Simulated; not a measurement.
# TaSnO3: element swaps in one structure

One table from this session's results is given with a row withheld; the runs are named, their logs left out.

Computed with an electronic-structure code (DFT r2SCAN, scalar-relativistic, plane waves, PAW, unless a step's input says otherwise).

4 further runs of the same task are left out: 4 set aside as unsound or not needed. Runs told in other sessions of the task aren't counted.

### The starting structure

Symmetry: Pm-3m, No. 221, cubic system. Conventional cell: a = 4.040 Å, b = 4.040 Å, c = 4.040 Å, α = 90.00°, β = 90.00°, γ = 90.00°. Around Ta (site symmetry m-3m) lie 6 O at 2.02 Å. Sn (site symmetry m-3m) has 12 O at 2.86 Å in its first shell of neighbours. O (site symmetry 4/mmm) is surrounded by 2 Ta at 2.02 Å and 4 Sn at 2.86 Å.

Structure file:

```
Ta Sn O
1.0
     4.03971    0.00000    0.00000
     0.00000    4.03971    0.00000
     0.00000    0.00000    4.03971
Ta Sn O
1 1 3
Cartesian
  2.0199 2.0199 2.0199
  0.0000 0.0000 0.0000
  0.0000 2.0199 2.0199
  2.0199 0.0000 2.0199
  2.0199 2.0199 0.0000
```

It is the result of an earlier relaxation at this level (volume 13.18 Å³/atom; gap on the mesh: none (metal)).

Set-up of the first run:

Contents of input.yaml:

```yaml
crystal:
  lattice:
    - [4.0499288921, 0.0, 0.0]
    - [0.0, 4.0499288921, 0.0]
    - [0.0, 0.0, 4.0499288921]
  atoms:
    - { symbol: Ta, position: [0.5, 0.5, 0.5] }
    - { symbol: Ir, position: [0.0, 0.0, 0.0], spin: 1.0 }
    - { symbol: O, position: [0.0, 0.5, 0.5] }
    - { symbol: O, position: [0.5, 0.0, 0.5] }
    - { symbol: O, position: [0.5, 0.5, 0.0] }
basis:
  ecutwfc: 500
kpoints:
  mp_grid: { grid: [4, 4, 4] }
hamiltonian:
  xc: r2scan
scf:
  occupations: { method: gaussian, width: 0.1 }
  lower_state_search: "off"
output:
  forces: true
  stress: true
  eigenvalues: true
  populations: true
magnetization:
  spin_polarized: true
```

Command:

```
> dft run input.yaml --threads 1 --pin off --max-ram 2560MiB --backend cpu --events-out ev --progress --plain --runs-dir out
```

Among the steps run: Quick check of gap, pressure and forces (TaIrO3); A loose first relaxation (TaIrO3); The relaxation (TaIrO3).

One of the session's tables, all rows but one given; the rest of the session is left out.

Lengths are those of the vectors of the cell that was run:

| swap | volume (Å³/atom) | a (Å) | b (Å) | c (Å) | ΔH_f (eV/atom) |
| --- | --- | --- | --- | --- | --- |
| none | 13.18 | 4.040 | 4.040 | 4.040 | -2.055 |
| Sn → Si | 12.63 | 3.983 | 3.983 | 3.983 | -1.664 |
| O → S | 22.14 | 4.801 | 4.801 | 4.801 | -0.533 |
| Sn → Hf | ? | ? | ? | ? | ? |
| Sn → Ir | 12.43 | 3.961 | 3.961 | 3.961 | -1.151 |

Q: Estimate the row for Sn → Hf from the others.

**Answer.** volume (Å³/atom): 12.64; a (Å): 3.983; b (Å): 3.983; c (Å): 3.983; ΔH_f (eV/atom): -1.824. In the column «volume (Å³/atom)» it lies between Sn → Si (12.63) and none (13.18).

Lengths are those of the computed cell. ΔH_f is taken against the elements in their standard states, computed with the same functional; temperature and zero-point motion are left out. Rows of earlier swaps come from the sessions before.

Caveats from the session: Other magnetic orders or occupations could lie lower; they were not searched in full. Warnings in the runs' records: stability check not made.

Wall-clock times with 5 atoms in the input: r2SCAN single point, 13 s; r2SCAN cell relaxation (6 runs), 33 s to 3.5 min each. They ran on one thread of Arm Neoverse V1 or Arm Neoverse V2. The times give a sense of scale, and aren't a controlled comparison. The hosts were shared with other jobs. The program was a development build.
